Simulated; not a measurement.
# AgH₃IN: geometry at several levels

Aim: geometry at several levels, for AgH₃IN, with the cost of each level.

Method: the levels named in each step.

## (1) The structure to begin with

Bond lengths: N1–Ag2 2.308 Å, Ag2–I3 2.583 Å, N1–H4 1.014 Å, N1–H5 1.014 Å, N1–H6 1.014 Å. Angles: N1–Ag2–I3 179.9°, Ag2–N1–H4 111.7°, Ag2–N1–H5 111.8°, Ag2–N1–H6 111.8°, H4–N1–H5 107.1°, H4–N1–H6 107.0°, H5–N1–H6 107.1°.

Coordinates:

```xyz
6

N     0.1719    0.7764    3.3559
Ag    0.0559    0.2563    1.1107
I    -0.0711   -0.3241   -1.4032
H    -0.6214    0.4071    3.8686
H     1.0077    0.3983    3.7881
H     0.1847    1.7786    3.5101
```

## (2) A rough first relaxation, PBE-D4/def2-SVP

Contents of input.yaml:

```yaml
crystal:
  periodic: [false, false, false]
  atoms:
    - { symbol: "N", position_ang: [0.17186, 0.77638, 3.35593] }
    - { symbol: Ag, position_ang: [0.05595, 0.25628, 1.11068] }
    - { symbol: I, position_ang: [-0.07106, -0.32405, -1.40316] }
    - { symbol: H, position_ang: [-0.6214, 0.40705, 3.8686] }
    - { symbol: H, position_ang: [1.00773, 0.39833, 3.78805] }
    - { symbol: H, position_ang: [0.18469, 1.77864, 3.51005] }
basis:
  gaussian: { orbitals: def2-SVP }
hamiltonian:
  xc: pbe
  dispersion: d4
relax:
  f_tol: 0.03
  max_steps: 200
```

The run is started by

```sh
$ dft run input.yaml --threads 2 --pin off --max-ram 5120MiB --backend cpu --events-out ev --progress --plain --runs-dir out
```

Log, cut to the lines that bear on the results:

```text
Warning: RAYON_NUM_THREADS=2 ignored (pool sized by the plan → 2); use --threads N
[...]
Functional definition: PBE
[...]
944 factors; their error is unknown
[...]
mean field -13637.90075151 eV, -501.1836085168 hartree, gradient 5.3e-5 eV, S^2 0.000000; 0 other end points of the search recorded, 0 dependent functions left out
[...]
reference -13637.90079578 eV, -501.1836101436 hartree; 27, 27 occupied and 59, 59 virtual orbitals, 944 factors
relax step   1: F+E_penalty+E_count = -13638.01230798 eV  Δ(F+E_penalty+E_count) = +0.000e0 eV  max|allowed force component| = 1.111e0 eV/Å  Δτ_max = 0.0000 Å  (25 SCF iters, accepted)
[...]
relax step   3: F+E_penalty+E_count = -13638.06076385 eV  Δ(F+E_penalty+E_count) = -1.679e-3 eV  max|allowed force component| = 6.701e-2 eV/Å  Δτ_max = 0.0073 Å  (28 SCF iters, accepted)
[...]
relax step   4: F+E_penalty+E_count = -13638.06092782 eV  Δ(F+E_penalty+E_count) = -1.640e-4 eV  max|allowed force component| = 1.753e-2 eV/Å  Δτ_max = 0.0018 Å  (21 SCF iters, accepted)
944 factors; their error is unknown
mean field -13637.94732359 eV, -501.1853200093 hartree, gradient 2.4e-5 eV, S^2 0.000000; 1 other end points of the search recorded, 0 dependent functions left out
[...]
reference -13637.94736839 eV, -501.1853216558 hartree; 27, 27 occupied and 59, 59 virtual orbitals, 944 factors
Total energy: -13638.06097263 eV, -501.1894965343 hartree
Atom 0 at     0.169357     0.766604     3.313371 Å, force    -0.000917    -0.003892    -0.017526 eV/Å
Atom 1 at     0.060296     0.272686     1.178588 Å, force    -0.000031    -0.000392    -0.001905 eV/Å
Atom 2 at    -0.067349    -0.306251    -1.324459 Å, force    -0.000128    -0.000434    -0.001744 eV/Å
Atom 3 at    -0.634298     0.392662     3.836188 Å, force     0.007742     0.005660     0.005722 eV/Å
Atom 4 at     1.016959     0.383719     3.753830 Å, force    -0.007085     0.005770     0.006503 eV/Å
Atom 5 at     0.182805     1.783211     3.472632 Å, force     0.000420    -0.006712     0.008950 eV/Å
Dipole moment:     0.094790     0.429553     1.856817 e Å
```

Wall time 15 s (2 threads of Intel Xeon at 2.50GHz (Skylake/Cascade Lake), shared host); peak memory 0.14 GiB.

Step by step:

```csv
step,energy from step 1 (eV),largest force component (eV/Å)
1,0.0000,1.1114
2,-0.0468,0.3111
3,-0.0485,0.0670
4,-0.0486,0.0175
```

Step 1 is the start.

Before: Bond lengths: N1–Ag2 2.308 Å, Ag2–I3 2.583 Å, N1–H4 1.014 Å, N1–H5 1.014 Å, N1–H6 1.014 Å. Angles: N1–Ag2–I3 179.9°, Ag2–N1–H4 111.7°, Ag2–N1–H5 111.8°, Ag2–N1–H6 111.8°, H4–N1–H5 107.1°, H4–N1–H6 107.0°, H5–N1–H6 107.1°.

After: Bond lengths: N1–Ag2 2.194 Å, Ag2–I3 2.572 Å, N1–H4 1.029 Å, N1–H5 1.029 Å, N1–H6 1.029 Å. Angles: N1–Ag2–I3 180.0°, Ag2–N1–H4 111.9°, Ag2–N1–H5 111.9°, Ag2–N1–H6 111.9°, H4–N1–H5 106.9°, H4–N1–H6 106.9°, H5–N1–H6 106.9°.

## (3) Relaxation, HF/def2-SVP

Contents of input.yaml:

```yaml
crystal:
  periodic: [false, false, false]
  atoms:
    - { symbol: "N", position_ang: [0.16935733, 0.76660355, 3.31337134] }
    - { symbol: Ag, position_ang: [0.060296, 0.27268599, 1.17858765] }
    - { symbol: I, position_ang: [-0.06734901, -0.30625136, -1.32445886] }
    - { symbol: H, position_ang: [-0.634298, 0.39266171, 3.83618829] }
    - { symbol: H, position_ang: [1.01695892, 0.38371886, 3.75382958] }
    - { symbol: H, position_ang: [0.18280476, 1.78321125, 3.47263201] }
basis:
  gaussian: { orbitals: def2-SVP }
hamiltonian:
  xc: hf
relax:
  f_tol: 0.002
  max_steps: 150
```

The run is started by

```sh
$ dft run input.yaml --threads 2 --pin off --max-ram 5120MiB --backend cpu --events-out ev --progress --plain --runs-dir out
```

Log, cut to the lines that bear on the results:

```text
Warning: RAYON_NUM_THREADS=2 ignored (pool sized by the plan → 2); use --threads N
[...]
Functional definition: HF
[...]
1071 factors; integrals over basis functions are off by at most 1.8e-4 eV
[...]
mean field -13577.95527517 eV, -498.9806528938 hartree, gradient 1.2e-5 eV, S^2 0.000000; 0 other end points of the search recorded, 0 dependent functions left out
[...]
reference -13577.95527517 eV, -498.9806528938 hartree; 27, 27 occupied and 59, 59 virtual orbitals, 1071 factors
relax step   1: F+E_penalty+E_count = -13577.95527517 eV  Δ(F+E_penalty+E_count) = +0.000e0 eV  max|allowed force component| = 1.704e0 eV/Å  Δτ_max = 0.0000 Å  (43 SCF iters, accepted)
[...]
relax step   4: F+E_penalty+E_count = -13578.07901793 eV  Δ(F+E_penalty+E_count) = -2.517e-4 eV  max|allowed force component| = 3.148e-2 eV/Å  Δτ_max = 0.0028 Å  (38 SCF iters, accepted)
[...]
1071 factors; integrals over basis functions are off by at most 1.9e-4 eV
[...]
mean field -13578.07905588 eV, -498.9852017511 hartree, gradient 2.3e-5 eV, S^2 0.000000; 1 other end points of the search recorded, 0 dependent functions left out
[...]
reference -13578.07905588 eV, -498.9852017511 hartree; 27, 27 occupied and 59, 59 virtual orbitals, 1071 factors
Total energy: -13578.07905588 eV, -498.9852017511 hartree
Atom 0 at     0.172756     0.781965     3.379707 Å, force    -0.000085    -0.000430    -0.001898 eV/Å
Atom 1 at     0.056715     0.256188     1.107012 Å, force    -0.000039    -0.000176    -0.000762 eV/Å
Atom 2 at    -0.075966    -0.345108    -1.492236 Å, force     0.000048     0.000226     0.000987 eV/Å
Atom 3 at    -0.614020     0.415681     3.890660 Å, force    -0.000602    -0.000225     0.000664 eV/Å
Atom 4 at     1.002426     0.406949     3.810131 Å, force     0.000654    -0.000226     0.000609 eV/Å
Atom 5 at     0.185861     1.776955     3.534877 Å, force     0.000023     0.000830     0.000399 eV/Å
Dipole moment:     0.114278     0.517850     2.238488 e Å
```

Run time: 26 s. Hardware: 2 threads of Intel Xeon at 2.50GHz (Skylake/Cascade Lake), shared host; peak memory 0.19 GiB.

Step by step:

| step | E - E(step 1) (eV) | largest force component (eV/Å) |
| --- | --- | --- |
| 1 | 0.0000 | 1.7038 |
| 2 | -0.1147 | 0.5098 |
| 3 | -0.1235 | 0.0968 |
| 4 | -0.1237 | 0.0315 |
| 5 | -0.1238 | 0.0019 |

Step 1 is the start.

Before: Bond lengths: N1–Ag2 2.194 Å, Ag2–I3 2.572 Å, N1–H4 1.029 Å, N1–H5 1.029 Å, N1–H6 1.029 Å. Angles: N1–Ag2–I3 180.0°, Ag2–N1–H4 111.9°, Ag2–N1–H5 111.9°, Ag2–N1–H6 111.9°, H4–N1–H5 106.9°, H4–N1–H6 106.9°, H5–N1–H6 106.9°.

After: Bond lengths: N1–Ag2 2.336 Å, Ag2–I3 2.671 Å, N1–H4 1.007 Å, N1–H5 1.007 Å, N1–H6 1.007 Å. Angles: N1–Ag2–I3 180.0°, Ag2–N1–H4 111.9°, Ag2–N1–H5 111.9°, Ag2–N1–H6 111.9°, H4–N1–H5 106.9°, H4–N1–H6 106.9°, H5–N1–H6 106.9°.

## (4) Relaxation, LDA/def2-SVP

input.yaml, as its differences from that of step 3:

```diff
@@ -12,3 +12,3 @@
 hamiltonian:
-  xc: hf
+  xc: lda
 relax:
```

The run is started by

```sh
$ dft run input.yaml --threads 2 --pin off --max-ram 5120MiB --backend cpu --events-out ev --progress --plain --runs-dir out
```

Log, cut to the lines that bear on the results:

```text
Warning: RAYON_NUM_THREADS=2 ignored (pool sized by the plan → 2); use --threads N
[...]
Functional definition: SPW92
[...]
944 factors; their error is unknown
[...]
mean field -13608.90605063 eV, -500.1180729126 hartree, gradient 5.1e-5 eV, S^2 0.000000; 0 other end points of the search recorded, 0 dependent functions left out
[...]
reference -13608.90609302 eV, -500.1180744705 hartree; 27, 27 occupied and 59, 59 virtual orbitals, 944 factors
relax step   1: F+E_penalty+E_count = -13608.90605063 eV  Δ(F+E_penalty+E_count) = +0.000e0 eV  max|allowed force component| = 5.659e-1 eV/Å  Δτ_max = 0.0000 Å  (26 SCF iters, accepted)
[...]
relax step   4: F+E_penalty+E_count = -13608.95437741 eV  Δ(F+E_penalty+E_count) = -4.623e-5 eV  max|allowed force component| = 2.010e-3 eV/Å  Δτ_max = 0.0021 Å  (30 SCF iters, accepted)
[...]
relax step   5: F+E_penalty+E_count = -13608.95437769 eV  Δ(F+E_penalty+E_count) = -2.790e-7 eV  max|allowed force component| = 3.280e-4 eV/Å  Δτ_max = 0.0001 Å  (18 SCF iters, accepted)
944 factors; their error is unknown
mean field -13608.95437769 eV, -500.1198488996 hartree, gradient 1.2e-5 eV, S^2 0.000000; 1 other end points of the search recorded, 0 dependent functions left out
[...]
reference -13608.95442047 eV, -500.1198504716 hartree; 27, 27 occupied and 59, 59 virtual orbitals, 944 factors
Total energy: -13608.95442047 eV, -500.1198504716 hartree
Atom 0 at     0.167715     0.759107     3.280886 Å, force     0.000021     0.000088     0.000328 eV/Å
Atom 1 at     0.062879     0.284074     1.227513 Å, force     0.000005     0.000011     0.000040 eV/Å
Atom 2 at    -0.061990    -0.281728    -1.218229 Å, force    -0.000005    -0.000015    -0.000054 eV/Å
Atom 3 at    -0.641438     0.380346     3.796122 Å, force    -0.000129    -0.000099    -0.000084 eV/Å
Atom 4 at     1.019931     0.371377     3.713380 Å, force     0.000115    -0.000098    -0.000092 eV/Å
Atom 5 at     0.180673     1.779455     3.430478 Å, force    -0.000007     0.000112    -0.000137 eV/Å
Dipole moment:     0.092934     0.421101     1.820249 e Å
```

Run time: 13 s. Hardware: 2 threads of Intel Xeon at 2.50GHz (Skylake/Cascade Lake), shared host; peak memory 0.14 GiB.

The steps of the relaxation:

```csv
step,energy from step 1 (eV),largest force component (eV/Å)
1,0.0000,0.5659
2,-0.0438,0.4070
3,-0.0483,0.0325
4,-0.0483,0.0020
5,-0.0483,0.0003
```

Step 1 is the start.

Before: Bond lengths: N1–Ag2 2.194 Å, Ag2–I3 2.572 Å, N1–H4 1.029 Å, N1–H5 1.029 Å, N1–H6 1.029 Å. Angles: N1–Ag2–I3 180.0°, Ag2–N1–H4 111.9°, Ag2–N1–H5 111.9°, Ag2–N1–H6 111.9°, H4–N1–H5 106.9°, H4–N1–H6 106.9°, H5–N1–H6 106.9°.

After: Bond lengths: N1–Ag2 2.110 Å, Ag2–I3 2.513 Å, N1–H4 1.031 Å, N1–H5 1.031 Å, N1–H6 1.031 Å. Angles: N1–Ag2–I3 180.0°, Ag2–N1–H4 111.4°, Ag2–N1–H5 111.4°, Ag2–N1–H6 111.4°, H4–N1–H5 107.5°, H4–N1–H6 107.5°, H5–N1–H6 107.5°.

## (5) Relaxation, PBE-D4/def2-SVP

input.yaml, as its differences from that of step 4:

```diff
@@ -12,3 +12,4 @@
 hamiltonian:
-  xc: lda
+  xc: pbe
+  dispersion: d4
 relax:
```

The run is started by

```sh
$ dft run input.yaml --threads 2 --pin off --max-ram 5120MiB --backend cpu --events-out ev --progress --plain --runs-dir out
```

Log, cut to the lines that bear on the results:

```text
Warning: RAYON_NUM_THREADS=2 ignored (pool sized by the plan → 2); use --threads N
[...]
[... 1 set-up line as earlier in the session ...]
[...]
944 factors; their error is unknown
[...]
mean field -13637.94732359 eV, -501.1853200093 hartree, gradient 6.9e-5 eV, S^2 0.000000; 0 other end points of the search recorded, 0 dependent functions left out
[...]
reference -13637.94736839 eV, -501.1853216557 hartree; 27, 27 occupied and 59, 59 virtual orbitals, 944 factors
relax step   1: F+E_penalty+E_count = -13638.06092782 eV  Δ(F+E_penalty+E_count) = +0.000e0 eV  max|allowed force component| = 1.752e-2 eV/Å  Δτ_max = 0.0000 Å  (25 SCF iters, accepted)
[...]
relax step   3: F+E_penalty+E_count = -13638.06096270 eV  Δ(F+E_penalty+E_count) = -8.057e-6 eV  max|allowed force component| = 2.297e-3 eV/Å  Δτ_max = 0.0006 Å  (20 SCF iters, accepted)
[...]
relax step   4: F+E_penalty+E_count = -13638.06096288 eV  Δ(F+E_penalty+E_count) = -1.753e-7 eV  max|allowed force component| = 7.002e-4 eV/Å  Δτ_max = 0.0002 Å  (17 SCF iters, accepted)
944 factors; their error is unknown
mean field -13637.94737555 eV, -501.1853219187 hartree, gradient 1.3e-5 eV, S^2 0.000000; 1 other end points of the search recorded, 0 dependent functions left out
[...]
reference -13637.94742034 eV, -501.1853235646 hartree; 27, 27 occupied and 59, 59 virtual orbitals, 944 factors
Total energy: -13638.06100767 eV, -501.1894978220 hartree
Atom 0 at     0.169325     0.766410     3.312456 Å, force     0.000002    -0.000011    -0.000037 eV/Å
Atom 1 at     0.060320     0.272478     1.177386 Å, force    -0.000035    -0.000144    -0.000618 eV/Å
Atom 2 at    -0.067484    -0.306634    -1.325890 Å, force     0.000037     0.000162     0.000700 eV/Å
Atom 3 at    -0.633495     0.393323     3.837153 Å, force    -0.000081    -0.000048    -0.000003 eV/Å
Atom 4 at     1.016244     0.384415     3.754983 Å, force     0.000079    -0.000047    -0.000007 eV/Å
Atom 5 at     0.182861     1.782639     3.474064 Å, force    -0.000001     0.000087    -0.000035 eV/Å
Dipole moment:     0.094856     0.429813     1.857910 e Å
```

Wall time 15 s (2 threads of Intel Xeon at 2.50GHz (Skylake/Cascade Lake), shared host); peak memory 0.14 GiB.

Relaxation path:

| step | E - E(step 1) (eV) | largest force component (eV/Å) |
| --- | --- | --- |
| 1 | 0.0000 | 0.0175 |
| 2 | 0.0000 | 0.0137 |
| 3 | 0.0000 | 0.0023 |
| 4 | 0.0000 | 0.0007 |

Step 1 is the start.

Before: Bond lengths: N1–Ag2 2.194 Å, Ag2–I3 2.572 Å, N1–H4 1.029 Å, N1–H5 1.029 Å, N1–H6 1.029 Å. Angles: N1–Ag2–I3 180.0°, Ag2–N1–H4 111.9°, Ag2–N1–H5 111.9°, Ag2–N1–H6 111.9°, H4–N1–H5 106.9°, H4–N1–H6 106.9°, H5–N1–H6 106.9°.

After: Bond lengths: N1–Ag2 2.194 Å, Ag2–I3 2.573 Å, N1–H4 1.029 Å, N1–H5 1.029 Å, N1–H6 1.029 Å. Angles: N1–Ag2–I3 180.0°, Ag2–N1–H4 112.1°, Ag2–N1–H5 112.1°, Ag2–N1–H6 112.1°, H4–N1–H5 106.8°, H4–N1–H6 106.8°, H5–N1–H6 106.8°.

## (6) The levels compared

```csv
level,N1–Ag2 (Å),Ag2–I3 (Å),rotational constants (MHz),dipole (D),CPU time
HF/def2-SVP,2.3356,2.6712,"191430, 776.07, 776.07",11.05,43 s
LDA/def2-SVP,2.1102,2.5134,"181220, 890.8, 890.8",8.99,21 s
PBE-D4/def2-SVP,2.1942,2.5726,"183790, 844.75, 844.75",9.17,25 s
```

Constants are for the commonest isotopes at the equilibrium geometry; times are CPU times of the relaxations.

## (7) Results

| quantity | value |
| --- | --- |
| N1–Ag2 at PBE-D4/def2-SVP | 2.194 Å |
| Ag2–I3 at PBE-D4/def2-SVP | 2.573 Å |

The N–Ag distance spreads over 0.225 Å, from LDA/def2-SVP (shortest) to HF/def2-SVP. Heavy atoms carry effective core potentials in def2 sets, and spin-orbit coupling is left out.
